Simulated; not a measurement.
Working through a ladder of methods at one geometry of C3H7BO, SMILES BC(C)C=O

Program: an electronic-structure code through its Python package.

Contents of `c3h7bo.xyz`:
```text
12

B    -0.94180    0.60640    1.02880
C     0.26750    0.28680    0.10500
C     0.53540   -1.20970    0.13700
C     0.11800    0.76420   -1.31010
O    -0.83770    0.25800   -2.01260
H    -0.87320    1.42010    1.91840
H    -2.02120    0.18010    0.78910
H     1.18840    0.85010    0.50890
H     1.46170   -1.42320   -0.43220
H     0.79140   -1.52750    1.21640
H    -0.30520   -1.80030   -0.20750
H     0.69370    1.53990   -1.70710
```

Interactive session:
```pycon
>>> from pathlib import Path
>>> import dft as az
>>> import numpy as np
>>> params = {
...     "basis": "def2-SVP",
... }
>>> geometry = az.Crystal.molecule_from_extxyz("c3h7bo.xyz")
>>> calculation = (
...     geometry.calculation()
...     .basis(gaussian=params["basis"])
...     .scf(lower_state_search="standard")
... )
>>> print("functional    E (Ha)        dipole (D)   HOMO (eV)  LUMO (eV)")
functional    E (Ha)        dipole (D)   HOMO (eV)  LUMO (eV)
>>> for name in ["pbe0", "hse06", "r2scan0", "cam_b3lyp", "lda"]:
...     rep = calculation.functional(name).forces().orbitals().run(runs_dir="runs").report
...     lines = Path(rep["orbitals_path"]).read_text().splitlines()
...     field_of = lambda key: [line.split("=")[1].strip() for line in lines if line.startswith(key)]
...     orbitals = [(27.211386 * float(e), s, float(n)) for e, s, n in zip(field_of("Ene="), field_of("Spin="), field_of("Occup="))]
...     homo = max(e for e, _, n in orbitals if n > 0.5)
...     lumo = min(e for e, _, n in orbitals if n < 0.5)
...     dipole = 4.803205 * np.linalg.norm(rep["charge_distribution"]["dipole_moment_e_ang"])
...     print(f"{name:10s} {rep['free_energy_ev'] / 27.211386246:14.6f} {dipole:9.3f} {homo:11.3f} {lumo:10.3f}")
...
pbe0          -218.113856     2.805      -7.385     -1.979
hse06         -218.101381     2.803      -6.977     -2.368
r2scan0       -218.218009     2.913      -7.653     -1.830
cam_b3lyp     -218.258882     2.792      -8.821     -0.794
lda           -216.422802     2.663      -5.792     -3.279
```

Notes:
- These settings explore the input space; basis and method may be short of convergence.
- The geometry is a force-field or estimated start, not a minimum of this method, and the basis set is short of its limit. A lower total doesn't mark the better method: functionals have no common bound, and MP2 and coupled cluster aren't variational.
- Levels such as HOMO and LUMO are orbital energies: with these approximate functionals they aren't the ionisation energy and electron affinity, and their gap isn't the fundamental gap.
- hse06 follows the composition of plane-wave codes, whose totals differ by tens of mHa, up to about 0.1 Ha, from the form usual in Gaussian-basis programs (wpbeh).
- Finished in 23 s on 1 thread of Intel(R) Xeon(R) 6975P-C (Granite Rapids), with other jobs on the host, peak memory 0.32 GiB.

(Lines on the test bed's own set-up are left out of the output.)
